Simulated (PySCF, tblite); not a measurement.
# C4H9FGeO: geometry, infrared bands and NMR shifts

Aim: predict the infrared bands and NMR shifts of C4H9FGeO (`CC(=O)[CH2][GeH2][CH2]F`).

The runs use tblite 0.8.0 and PySCF 2.14.0, with density-fitted response routines of our own; the level of theory stands in each step. All values are computed, except where a source is named. Atoms count from 0, in the outputs and in this text.

### 1 The starting structure

16 atoms, charge 0, multiplicity 1; geometry from: force field or distance geometry start.

Bonds of the start (Å): C0–C1 1.49, C1–O2 1.21, C1–C3 1.50, C3–Ge4 1.94, Ge4–C5 1.94, C5–F6 1.38, C0–H7 1.11, C0–H8 1.11, C0–H9 1.11, C3–H10 1.12, C3–H11 1.12, Ge4–H12 1.55, Ge4–H13 1.55, C5–H14 1.11, C5–H15 1.11.

### 2 Optimising the geometry with GFN2-xTB

What the job is given:

```
{"job": {"kind": "relax", "xc": "GFN2-xTB", "basis": "xTB"}, "charge": 0, "multiplicity": 1}
C     -2.081000     0.733500     0.222800
C     -1.309300    -0.241000    -0.604000
O     -1.411500    -0.238800    -1.806900
C     -0.385300    -1.234200     0.042900
Ge     1.466700    -0.797900    -0.346500
C      1.856400     0.986200     0.312300
F      1.647200     1.027500     1.675300
H     -3.168900     0.579700     0.061200
H     -1.869300     0.622100     1.308100
H     -1.828300     1.768400    -0.079500
H     -0.612400    -2.261700    -0.331300
H     -0.514400    -1.250200     1.155900
H      1.679900    -0.829900    -1.878000
H      2.410100    -1.824100     0.326400
H      1.194600     1.731300    -0.182000
H      2.917700     1.238100     0.111700
```

Command:

```
$ OMP_NUM_THREADS=1 python probes_run.py task.json out
```

The driver reads the jobs from task.json and runs them one after another.

Standard output:

```text
step      E/eV     max force
  0    -648.81547    1.764
  1    -648.92896    0.729
  2    -648.95675    0.308
  3    -648.96727    0.260
  4    -648.97558    0.325
  5    -648.97992    0.238
  6    -648.98368    0.192
  7    -648.98805    0.192
  8    -648.99127    0.223
  9    -648.99470    0.166
 10    -648.99636    0.084
 11    -648.99707    0.066
 12    -648.99755    0.070
 13    -648.99827    0.083
 14    -648.99915    0.106
 15    -649.00012    0.109
 16    -649.00098    0.076
 17    -649.00169    0.061
 18    -649.00229    0.068
 19    -649.00287    0.071
 20    -649.00348    0.067
 21    -649.00409    0.063
 22    -649.00465    0.058
 23    -649.00518    0.080
 24    -649.00578    0.104
 25    -649.00653    0.101
 26    -649.00736    0.084
 27    -649.00807    0.066
 28    -649.00865    0.063
 29    -649.00928    0.076
 30    -649.01013    0.078
 31    -649.01119    0.081
 32    -649.01221    0.068
 33    -649.01304    0.073
 34    -649.01375    0.078
 35    -649.01457    0.075
 36    -649.01569    0.088
 37    -649.01718    0.121
 38    -649.01902    0.151
 39    -649.02112    0.130
 40    -649.02256    0.165
 41    -649.02405    0.133
 42    -649.02563    0.113
 43    -649.02731    0.106
 44    -649.02898    0.114
 45    -649.03180    0.160
 46    -649.03526    0.166
 47    -649.03937    0.153
 48    -649.04292    0.190
 49    -649.03467    0.579
 50    -649.04831    0.222
 51    -649.05059    0.143
 52    -649.05459    0.099
 53    -649.05586    0.076
 54    -649.05689    0.083
 55    -649.05822    0.085
 56    -649.06020    0.080
 57    -649.06270    0.134
 58    -649.06330    0.186
 59    -649.06657    0.127
 60    -649.06784    0.090
 61    -649.06959    0.095
 62    -649.07051    0.092
 63    -649.07196    0.076
 64    -649.07265    0.076
 65    -649.07314    0.056
 66    -649.07360    0.057
 67    -649.07428    0.076
 68    -649.07507    0.098
 69    -649.07592    0.086
 70    -649.07686    0.064
 71    -649.07787    0.083
 72    -649.07870    0.088
 73    -649.07919    0.047
 74    -649.07944    0.045
 75    -649.07965    0.038
 76    -649.07995    0.057
 77    -649.08039    0.066
 78    -649.08084    0.051
 79    -649.08121    0.031
 80    -649.08146    0.032
 81    -649.08164    0.033
 82    -649.08178    0.034
 83    -649.08192    0.031
 84    -649.08206    0.027
 85    -649.08218    0.020
 86    -649.08228    0.022
 87    -649.08235    0.025
 88    -649.08242    0.021
 89    -649.08247    0.016
 90    -649.08251    0.016
 91    -649.08255    0.016
 92    -649.08257    0.015
 93    -649.08261    0.014
 94    -649.08269    0.020
 95    -649.08280    0.031
 96    -649.08298    0.035
 97    -649.08318    0.044
 98    -649.08342    0.041
 99    -649.08372    0.047
100    -649.08415    0.055
101    -649.08474    0.060
102    -649.08539    0.087
103    -649.08601    0.089
104    -649.08656    0.080
105    -649.08720    0.076
106    -649.08796    0.072
107    -649.08863    0.124
108    -649.08898    0.121
109    -649.08956    0.074
110    -649.08988    0.054
111    -649.09022    0.046
112    -649.09059    0.117
113    -649.09090    0.101
114    -649.09161    0.056
115    -649.09200    0.039
116    -649.09222    0.036
117    -649.09231    0.084
118    -649.09244    0.037
119    -649.09257    0.024
120    -649.09274    0.025
121    -649.09292    0.028
122    -649.09305    0.021
123    -649.09313    0.019
124    -649.09320    0.019
125    -649.09329    0.023
126    -649.09337    0.023
127    -649.09343    0.017
128    -649.09348    0.018
129    -649.09352    0.018
130    -649.09359    0.020
131    -649.09368    0.022
132    -649.09378    0.025
133    -649.09387    0.024
134    -649.09395    0.027
135    -649.09403    0.023
136    -649.09411    0.024
137    -649.09418    0.016
138    -649.09423    0.016
139    -649.09428    0.019
140    -649.09433    0.021
141    -649.09440    0.022
142    -649.09449    0.025
143    -649.09460    0.034
144    -649.09479    0.037
145    -649.09508    0.041
146    -649.09545    0.046
147    -649.09587    0.051
148    -649.09634    0.048
149    -649.09696    0.066
150    -649.09752    0.057
151    -649.09800    0.079
152    -649.09839    0.052
153    -649.09872    0.049
154    -649.09833    0.128
155    -649.09916    0.059
156    -649.09927    0.036
157    -649.09953    0.023
158    -649.09971    0.030
159    -649.09985    0.026
160    -649.09998    0.025
161    -649.10002    0.022
162    -649.10004    0.015
163    -649.10011    0.017
164    -649.10013    0.019
165    -649.10015    0.014
166    -649.10016    0.007
```

Relaxation path: (not every step is listed)

```csv
step,energy from step 0 (eV),largest force (eV/Å)
0,0.0000,1.7644
1,-0.1135,0.7289
2,-0.1413,0.3083
3,-0.1518,0.2599
4,-0.1601,0.3251
5,-0.1644,0.2380
6,-0.1682,0.1918
7,-0.1726,0.1915
8,-0.1758,0.2225
23,-0.1897,0.0801
38,-0.2035,0.1510
53,-0.2404,0.0756
68,-0.2596,0.0977
83,-0.2664,0.0314
98,-0.2680,0.0415
113,-0.2754,0.1006
128,-0.2780,0.0185
143,-0.2791,0.0341
158,-0.2842,0.0301
161,-0.2845,0.0222
162,-0.2846,0.0154
163,-0.2846,0.0168
164,-0.2847,0.0188
165,-0.2847,0.0139
166,-0.2847,0.0070
```

Distances of close pairs at the start and the end, largest changes first:

| bond | before (Å) | after (Å) | change (Å) |
| --- | --- | --- | --- |
| Ge4–H12 | 1.547 | 1.495 | -0.051 |
| Ge4–C5 | 1.941 | 1.990 | +0.048 |
| C3–Ge4 | 1.942 | 1.987 | +0.045 |
| Ge4–H13 | 1.548 | 1.509 | -0.039 |
| C3–H11 | 1.121 | 1.090 | -0.030 |
| C3–H10 | 1.117 | 1.091 | -0.026 |
| C0–H7 | 1.111 | 1.087 | -0.023 |
| C0–H8 | 1.111 | 1.090 | -0.022 |

The next job starts from the end point, and lists it.

### 3 Vibrational analysis with GFN2-xTB

What the job is given:

```
{"job": {"kind": "ir", "xc": "GFN2-xTB", "basis": "xTB"}, "charge": 0, "multiplicity": 1}
C     -2.461190     0.519056     0.166972
C     -1.135784     0.143600    -0.431996
O     -0.642068     0.738874    -1.361170
C     -0.409693    -1.008206     0.193324
Ge     1.467088    -0.877621    -0.444961
C      2.177295     0.873972     0.176601
F      1.817535     1.017487     1.504715
H     -3.057793    -0.366450     0.371600
H     -2.276697     1.028187     1.112393
H     -3.000138     1.192988    -0.494034
H     -0.877682    -1.939814    -0.127755
H     -0.481656    -0.972120     1.280845
H      1.596816    -1.020533    -1.927786
H      2.272066    -1.980630     0.197669
H      1.738898     1.713678    -0.363980
H      3.265403     0.946476     0.136152
```

Standard output:

```text
mode    cm-1     km/mol
  1      22.2      4.00
  2      51.3      1.90
  3      83.4      6.51
  4     112.9      0.43
  5     124.0      8.83
  6     164.6     11.40
  7     242.8     11.30
  8     308.7      5.49
  9     415.1     31.81
 10     446.5     14.40
 11     527.5      8.13
 12     539.5      9.77
 13     600.9     11.53
 14     621.6     89.35
 15     692.1     66.92
 16     723.9    115.04
 17     768.9    109.93
 18     827.4    176.36
 19     878.1     26.50
 20     921.2     40.80
 21     986.7      8.10
 22    1002.4     58.50
 23    1082.6      5.31
 24    1125.5     23.23
 25    1182.5     17.72
 26    1238.0    152.59
 27    1241.4     51.13
 28    1367.6     40.74
 29    1400.4     16.85
 30    1421.8      3.68
 31    1448.4     12.50
 32    1455.3      8.83
 33    1741.3    263.81
 34    1948.7    323.66
 35    2051.8    410.36
 36    2958.4     28.01
 37    2960.5     13.02
 38    2969.4     17.55
 39    2977.3      9.49
 40    3014.1      4.35
 41    3038.3      7.86
 42    3053.0     12.62
```

Which atoms move in the most intense modes:

| cm⁻¹ | km/mol | atoms |
| --- | --- | --- |
| 622 | 89.3 | H12 40 %, C5 24 % |
| 724 | 115.0 | C3 26 %, H12 20 %, H11 16 %, H10 13 % |
| 769 | 109.9 | H14 26 %, H15 25 %, C5 21 %, H13 21 % |
| 827 | 176.4 | H12 48 %, H13 46 % |
| 1238 | 152.6 | C1 34 %, C3 19 %, H11 12 % |
| 1741 | 263.8 | C1 62 %, O2 37 % |
| 1949 | 323.7 | H13 89 % |
| 2052 | 410.4 | H12 89 % |

### 4 NMR shieldings: PBE0/pcSseg-1

Settings changed since step 3:

```diff
@@ -1,2 +1,2 @@
-{"job": {"kind": "ir", "xc": "GFN2-xTB", "basis": "xTB"}, "charge": 0, "multiplicity": 1}
+{"job": {"kind": "nmr", "xc": "PBE0", "basis": "pcSseg-1"}, "charge": 0, "multiplicity": 1}
 C     -2.461190     0.519056     0.166972
```

With the program's defaults for keys left out, this is: GIAO PBE0/pcSseg-1 NMR shielding, non-relativistic, gas phase.

Standard output:

```text
coarse grid: 60864 points
cycle   1  E = -2408.8359911565  dE =  6.193e-02  |g| = 1.194e+00  |ddm| = 3.563e+00
cycle   2  E = -2408.4662096065  dE =  3.698e-01  |g| = 1.817e+00  |ddm| = 2.428e+00
cycle   3  E = -2408.9861215812  dE = -5.199e-01  |g| = 4.005e-01  |ddm| = 2.015e+00
cycle   4  E = -2409.0137776162  dE = -2.766e-02  |g| = 9.260e-02  |ddm| = 3.322e-01
cycle   5  E = -2409.0149718215  dE = -1.194e-03  |g| = 2.507e-02  |ddm| = 7.650e-02
cycle   6  E = -2409.0150673670  dE = -9.555e-05  |g| = 7.197e-03  |ddm| = 1.676e-02
cycle   7  E = -2409.0150748777  dE = -7.511e-06  |g| = 1.352e-03  |ddm| = 5.329e-03
final grid: 129032 points
cycle   8  E = -2409.0151019217  dE =  4.979e-07  |g| = 2.265e-03  |ddm| = 4.377e-03
cycle   9  E = -2409.0150994503  dE =  2.471e-06  |g| = 4.349e-03  |ddm| = 5.031e-03
cycle  10  E = -2409.0151028467  dE = -3.396e-06  |g| = 3.919e-04  |ddm| = 3.408e-03
cycle  11  E = -2409.0151028745  dE = -2.780e-08  |g| = 3.881e-05  |ddm| = 2.739e-04
cycle  12  E = -2409.0151028748  dE = -2.719e-10  |g| = 9.959e-06  |ddm| = 4.263e-05
converged SCF energy = -2409.0151028748

GIAO shielding tensors (ppm)
atom      isotropic    diamagn.    paramagn.     s11        s22        s33       span
  0 C      154.277     251.125     -96.848    133.483    136.699    192.647     59.164
  1 C      -28.900     251.654    -280.554   -108.163    -83.099    104.561    212.724
  2 O     -342.135     404.825    -746.960   -904.812   -424.128    302.537   1207.349
  3 C      154.962     258.526    -103.564    125.351    139.755    199.779     74.428
  4 Ge    1505.302    2754.325   -1249.023   1408.073   1508.586   1599.248    191.174
  5 C      106.271     244.839    -138.569     53.887     83.671    181.255    127.368
  6 F      468.925     476.509      -7.585    410.010    489.248    507.516     97.507
  7 H       29.218      29.084       0.134     25.688     29.511     32.455      6.767
  8 H       29.375      29.842      -0.467     26.539     28.679     32.908      6.369
  9 H       29.529      28.459       1.071     25.845     27.550     35.194      9.349
 10 H       29.427      31.928      -2.501     25.192     28.669     34.419      9.227
 11 H       29.062      33.517      -4.455     25.182     28.573     33.433      8.251
 12 H       27.434      29.405      -1.971     21.146     22.010     39.144     17.998
 13 H       27.835      29.002      -1.167     21.507     22.462     39.535     18.028
 14 H       26.485      29.989      -3.504     21.925     26.773     30.756      8.831
 15 H       26.533      27.727      -1.194     21.667     26.776     31.155      9.488
```

It took 2.4 min on 1 thread of Intel Xeon at 2.50GHz, shared host; peak memory 0.98 GiB.

The references, computed at this level on geometries of the same kind, shield at (ppm): ¹H TMS 31.72, ¹³C TMS 186.9, ¹⁹F CFCl3 170.9, ¹⁷O H2O 336.1, ⁷³Ge GeMe4 1331. Their shielding less the atom's gives the shift. The references are single molecules in the gas phase, so shifts against H2O, NH3, PH3, H3PO4 or CFCl3 are not on the usual liquid scales and can be off by tens of ppm. Atoms listed in one row are averaged.

```csv
atoms,environment,σ (ppm),δ (ppm)
C1,ketone carbonyl carbon,-28.9,215.8
C5,sp3 CH2 bonded to F and Ge,106.3,80.7
C0,methyl carbon α to a carbonyl,154.3,32.6
C3,"sp3 CH2 bonded to Ge, α to a carbonyl",155.0,32.0
"H14, H15",hydrogen on an sp3 CH2 bonded to F and Ge,26.51,5.21
"H12, H13",hydrogen on a germanium bonded to 2 C,27.63,4.08
"H10, H11","hydrogen on an sp3 CH2 bonded to Ge, α to a carbonyl",29.24,2.47
"H7, H8, H9",hydrogen on a methyl carbon α to a carbonyl,29.37,2.34
O2,ketone oxygen,-342.1,678.2
Ge4,"germanium bonded to 2 C, 2 H",1505,-174
F6,fluorine on an sp3 carbon,468.9,-298.0
```

The run also stored atomic charges by several schemes (e):

```
atoms  Mulliken    IAO  Hirshfeld  ESP fit
   C0     -0.23  -0.47      -0.12    -0.63
   C1      0.15   0.40       0.18     0.78
   O2     -0.38  -0.42      -0.22    -0.53
   C3     -0.52  -0.56      -0.16    -0.47
  Ge4      0.41   0.64       0.32     0.40
   C5     -0.08  -0.20      -0.06    -0.10
   F6     -0.35  -0.33      -0.13    -0.22
```

Mayer bond orders: C0–C1 1.02, C1–O2 1.96, C1–C3 0.94, C3–Ge4 0.90, Ge4–C5 0.93, C5–F6 0.83.

Orbitals, density, ELF and potential are computed afterwards from the orbital file.

Frontier orbitals at PBE0/pcSseg-1, with the share of their density that lies nearest to each atom:

```csv
orbital,energy (eV),lies on
HOMO,-7.56,"O2 64 %; C0, C3 about 9 % each; C1 7 %"
LUMO,-0.58,C1 46 %; O2 29 %
```

ELF in a plane through or near 6 of the atoms.

Ten even steps from '0' (0.00) to '9' (1.00):
```
0000000000000000000000000000
0000000000000000000000000000
0000000000000000000000000000
0000000000000000000000000000
0000000000000000000000000000
0000375212100000002210000000
0001999744300000016751000000
0004999922310000027874100000
0002999834510002346444200000
0000255578621124456257620000
0000000253225557634799970000
0000000231317733621699981000
0000027982118722630189950000
0000069998435679971004300000
0000079999621489993000000000
0000038999400169982000000000
0000003675100015620000000000
0000000010000000000000000000
0000000000000000000000000000
0000000000000000000000000000
```
The map spans 11.6 Å across and 9.2 Å up, centred on the molecule. Atoms in the plane (x, y in Å): C3 (0.4, -1.0), C5 (-2.1, 1.0), H7 (3.1, -0.5), H10 (0.8, -2.0), H13 (-2.3, -1.8), H15 (-3.2, 1.1).

log10 of the density (e/Å³) in the same plane.

Values, 10 rows by 14 columns:
```
-4.0 -4.0 -4.0 -4.0 -4.0 -4.0 -4.0 -4.0 -4.0 -4.0 -4.0 -4.0 -4.0 -4.0
-4.0 -4.0 -4.0 -3.5 -3.1 -3.2 -3.8 -4.0 -4.0 -4.0 -4.0 -4.0 -4.0 -4.0
-4.0 -4.0 -2.9 -2.2 -1.8 -1.8 -2.6 -3.5 -3.3 -2.7 -2.6 -3.0 -3.9 -4.0
-4.0 -3.1 -1.5 -0.5 -0.2 -0.4 -1.7 -2.3 -1.9 -1.0 -0.8 -1.7 -2.8 -4.0
-4.0 -3.1 -1.4 -0.2  0.2 -0.2 -1.4 -1.3 -0.7  0.0  0.2 -1.0 -2.4 -3.8
-4.0 -3.6 -2.3 -1.4 -0.5 -0.2 -0.5 -0.2 -0.1 -0.3  0.2 -0.6 -2.2 -3.7
-4.0 -3.8 -2.5 -1.2 -0.2  0.2 -0.2  0.5  0.0 -1.3 -1.1 -1.4 -2.7 -4.0
-4.0 -3.9 -2.5 -1.1 -0.2 -0.7 -1.1 -0.5 -0.1 -1.5 -2.6 -3.0 -3.8 -4.0
-4.0 -4.0 -3.3 -2.3 -1.8 -2.1 -2.4 -2.0 -1.8 -2.7 -3.8 -4.0 -4.0 -4.0
-4.0 -4.0 -4.0 -3.8 -3.4 -3.5 -3.9 -3.9 -3.8 -4.0 -4.0 -4.0 -4.0 -4.0
```
The map spans 11.6 Å across and 9.2 Å up, centred on the molecule. Atoms in the plane (x, y in Å): C3 (0.4, -1.0), C5 (-2.1, 1.0), H7 (3.1, -0.5), H10 (0.8, -2.0), H13 (-2.3, -1.8), H15 (-3.2, 1.1).

On the surface of density 0.002 e/bohr³ the electrostatic potential runs from -1.46 V near O2 to 1.10 V near H10.

### 5 Results

| quantity | value |
| --- | --- |
| strongest single infrared mode (GFN2-xTB) | 2052 cm⁻¹, 410 km/mol |
| zero-point energy (GFN2-xTB) | 72.5 kcal/mol |
| ¹³C shifts against TMS (PBE0/pcSseg-1) | 215.8, 80.7, 32.6, 32.0 ppm |
| ¹H shifts against TMS (PBE0/pcSseg-1, means over atoms taken as alike) | 5.21, 4.08, 2.47, 2.34 ppm |
| ¹⁷O shifts against H2O (PBE0/pcSseg-1) | 678.2 ppm |
| ⁷³Ge shifts against GeMe4 (PBE0/pcSseg-1) | -174 ppm |
| ¹⁹F shifts against CFCl3 (PBE0/pcSseg-1) | -298.0 ppm |
| surface potential, least and greatest | -1.46 V and 1.10 V |

What this shows: Over 166 steps the energy fell by 0.285 eV; of the close pairs, Ge4–H12 changed most, 1.547 to 1.495 Å. All 42 modes are real, so the xTB geometry is a minimum. The strongest single mode, at 2052 cm⁻¹, moves mainly H12. GFN2-xTB is a fitted tight-binding method: band positions and strengths are rough. Its intensities can rank the bands wrongly. C1 (ketone carbonyl carbon) lies farthest downfield among carbon, at 215.8 ppm; the double bond to the heteroatom, with no lone-pair donor beside it, deshields it most. The most deshielded hydrogen is H14, H15 (mean) (hydrogen on an sp3 CH2 bonded to F and Ge), at 5.21 ppm: its carbon carries F, hence the downfield position. At PBE0/pcSseg-1: Shielding is most anisotropic at O2 (span 1207 ppm, paramagnetic term -747 ppm). At PBE0/pcSseg-1, counted by nearest atom on the grid, the HOMO lies on O2 64 %; C0, C3 about 9 % each, the LUMO on C1 46 %; O2 29 %. Spin-orbit coupling is left out, which matters for shieldings and couplings at and beside the heavy atoms.
